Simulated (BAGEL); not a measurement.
# GaSiH4F (SMILES [F][GaH][SiH3]), step by step

Aim: the energy (HF/def2-SVP), then a single-point energy (NEVPT2(2,2)/def2-SVP) of GaSiH4F. 

The results are computed with BAGEL 1.2.2.

2 further runs of the same task are left out: 2 set aside as unsound or not needed.

## (1) The molecule

GaSiH4F has 7 atoms, charge 0, and is taken as a singlet. SMILES: `[F][GaH][SiH3]`. The Si3–H5 distance was set to 3.421 Å, away from the relaxed value. At this shape a bond of the SMILES string is far longer than usual.

Bond lengths: F1–Ga2 1.766 Å, Ga2–Si3 2.406 Å, Ga2–H4 1.565 Å, Si3–H6 1.487 Å, Si3–H7 1.487 Å. Angles: F1–Ga2–Si3 112.7°, F1–Ga2–H4 112.3°, Si3–Ga2–H4 135.0°, Ga2–Si3–H6 111.2°, Ga2–Si3–H7 109.6°, H6–Si3–H7 108.9°.

## (2) The energy at HF/def2-SVP (density fitting with svp-jkfit) (run 1)

Input file hf.json:

```json
{ "bagel": [

{
  "title": "molecule",
  "basis": "svp",
  "df_basis": "svp-jkfit",
  "angstrom": false,
  "geometry": [
    { "atom": "F", "xyz": [  3.30302017, -2.65065836,  4.30709591 ] },
    { "atom": "Ga", "xyz": [  2.90145337,  0.66033078,  4.18823214 ] },
    { "atom": "Si", "xyz": [  2.80923473,  2.26810977, -0.06384062 ] },
    { "atom": "H", "xyz": [  2.68224514,  1.86106276,  6.88184775 ] },
    { "atom": "H", "xyz": [ -2.26030142, -0.23753857, -3.19666071 ] },
    { "atom": "H", "xyz": [  2.59248315,  5.06981772, -0.08689528 ] },
    { "atom": "H", "xyz": [  5.16402246,  1.52601432, -1.40554617 ] }
  ]
},
{ "title": "hf" },
{ "title": "print", "file": "orbitals.molden", "orbitals": true }

]}
```

Launch:

```bash
$ BAGEL_NUM_THREADS=1 BAGEL hf.json > hf.out
```

Log:

```text
* using 1 threads per process

  ===============================================================
  ===============================================================

  *** Geometry ***

  { "atom" : "F", "xyz" : [      3.303020,     -2.650658,      4.307096 ] },
  { "atom" : "Ga", "xyz" : [      2.901453,      0.660331,      4.188232 ] },
  { "atom" : "Si", "xyz" : [      2.809235,      2.268110,     -0.063841 ] },
  { "atom" : "H", "xyz" : [      2.682245,      1.861063,      6.881848 ] },
  { "atom" : "H", "xyz" : [     -2.260301,     -0.237539,     -3.196661 ] },
  { "atom" : "H", "xyz" : [      2.592483,      5.069818,     -0.086895 ] },
  { "atom" : "H", "xyz" : [      5.164022,      1.526014,     -1.405546 ] },

  Number of auxiliary basis functions:      543

  Since a DF basis is specified, we compute 2- and 3-index integrals:
    o Being stored without compression. Storage requirement is 0.031 GB

  Number of basis functions:       84
  Number of electrons      :       58

    * METHOD: MOLECULE                             0.25

  *** RHF ***

  === Nuclear Repulsion ===
   242.0195212991

      * DIIS with orbital gradients will be used.

  === RHF iteration (svp) ===
      0      -2313.12769568          0.01762922           0.09
      1      -2313.23227946          0.01417576           0.08
      2      -2313.35343705          0.00126535           0.08
      3      -2313.35530142          0.00035536           0.08
      4      -2313.35539360          0.00012800           0.09
      5      -2313.35541321          0.00003575           0.09
      6      -2313.35541587          0.00001279           0.09
      7      -2313.35541612          0.00000573           0.09
      8      -2313.35541617          0.00000194           0.09
      9      -2313.35541617          0.00000078           0.09
     10      -2313.35541617          0.00000028           0.09
     11      -2313.35541617          0.00000015           0.09
     12      -2313.35541617          0.00000005           0.09
     13      -2313.35541617          0.00000002           0.09
     14      -2313.35541617          0.00000001           0.09
    * SCF iteration converged.

    * Permanent dipole moment:
           (   -0.938849,    -1.451376,    -0.689208) a.u.

    * METHOD: HF                                   1.54

    * METHOD: PRINT                                0.01

  ===============================================================
```

It took 2 s on 1 thread of Arm Neoverse V2, shared host.

## (3) The energy at NEVPT2(2,2)/def2-SVP (density fitting with svp-jkfit) (run 2)

Input file calc.json:

```json
{ "bagel" : [

{
  "title" : "molecule",
  "basis" : "svp",
  "df_basis" : "svp-jkfit",
  "geometry" : [
    { "atom" : "F", "xyz" : [  3.30302017, -2.65065836,  4.30709591 ] },
    { "atom" : "Ga", "xyz" : [  2.90145337,  0.66033078,  4.18823214 ] },
    { "atom" : "Si", "xyz" : [  2.80923473,  2.26810977, -0.06384062 ] },
    { "atom" : "H", "xyz" : [  2.68224514,  1.86106276,  6.88184775 ] },
    { "atom" : "H", "xyz" : [ -2.26030142, -0.23753857, -3.19666071 ] },
    { "atom" : "H", "xyz" : [  2.59248315,  5.06981772, -0.08689528 ] },
    { "atom" : "H", "xyz" : [  5.16402246,  1.52601432, -1.40554617 ] }
  ]
},
{ "title" : "hf" },
{ "title" : "nevpt2", "nstate" : 1, "nact" : 2, "nclosed" : 28, "active" : [29, 30], "maxiter" : 200, "natocc" : true, "ncore" : 15 },
{ "title" : "print", "file" : "orbitals.molden", "orbitals" : true }

]}
```

Launch:

```bash
$ BAGEL_NUM_THREADS=1 BAGEL calc.json > calc.out
```

Log:

```text
* using 1 threads per process

  ===============================================================
  ===============================================================

  *** Geometry ***

  { "atom" : "F", "xyz" : [      3.303020,     -2.650658,      4.307096 ] },
  { "atom" : "Ga", "xyz" : [      2.901453,      0.660331,      4.188232 ] },
  { "atom" : "Si", "xyz" : [      2.809235,      2.268110,     -0.063841 ] },
  { "atom" : "H", "xyz" : [      2.682245,      1.861063,      6.881848 ] },
  { "atom" : "H", "xyz" : [     -2.260301,     -0.237539,     -3.196661 ] },
  { "atom" : "H", "xyz" : [      2.592483,      5.069818,     -0.086895 ] },
  { "atom" : "H", "xyz" : [      5.164022,      1.526014,     -1.405546 ] },

  Number of auxiliary basis functions:      543

[... 21 lines left out ...]
    * SCF iteration converged.
[... 1 line left out ...]
    * Permanent dipole moment:
[... 22 lines left out ...]
      0  0     -2313.42023452     5.42e-03      0.03

      1  0     -2313.44966854     7.13e-04      0.50
[... 17 lines of this table left out ...]
     10  0     -2313.45012013     2.57e-09      0.35

    * Second-order optimization converged. *

     guess   0:   closed 1.                   open ..

  === FCI iteration ===

      0  0     -2313.34066275     8.15e-02      0.00
      1  0     -2313.44811770     1.27e-02      0.00
      2  0 *   -2313.45012013     5.89e-16      0.00

     * ci vector, state   0, <S^2> = 0.0000
       2.     0.8287376506
       .2    -0.5596372990

  === DF-NEVPT2 calculation ===

    * 3-index integral transformation done
    * assembly done

      NEVPT2 correlation energy:   -0.4823461986      0.14

          (+0)     -0.4551413746
          (+0)'    -0.0043412528
          (+1)     -0.0050615275
          (+1)'    -0.0000000000
          (+2)     -0.0000668960
          (-1)     -0.0174309074
          (-1)'     0.0000000000
          (-2)     -0.0003042403

      NEVPT2 total energy:       -2313.9324663240

    * METHOD: NEVPT2                               4.99

    * METHOD: PRINT                                0.01

  ===============================================================
```

Wall time 7.2 s (1 thread of Arm Neoverse V2, shared host).

## (4) Outcome

| quantity | value |
| --- | --- |
| run 1, HF/def2-SVP: total energy | -2313.35542 Eh |
| run 1, HF/def2-SVP: dipole moment | 4.73 D |
| run 1, HF/def2-SVP: HOMO energy | -7.91 eV |
| run 1, HF/def2-SVP: LUMO energy | -1.75 eV |
| run 1, HF/def2-SVP: HOMO–LUMO gap | 6.16 eV |
| run 2, NEVPT2(2,2)/def2-SVP: total energy | -2313.93247 Eh |
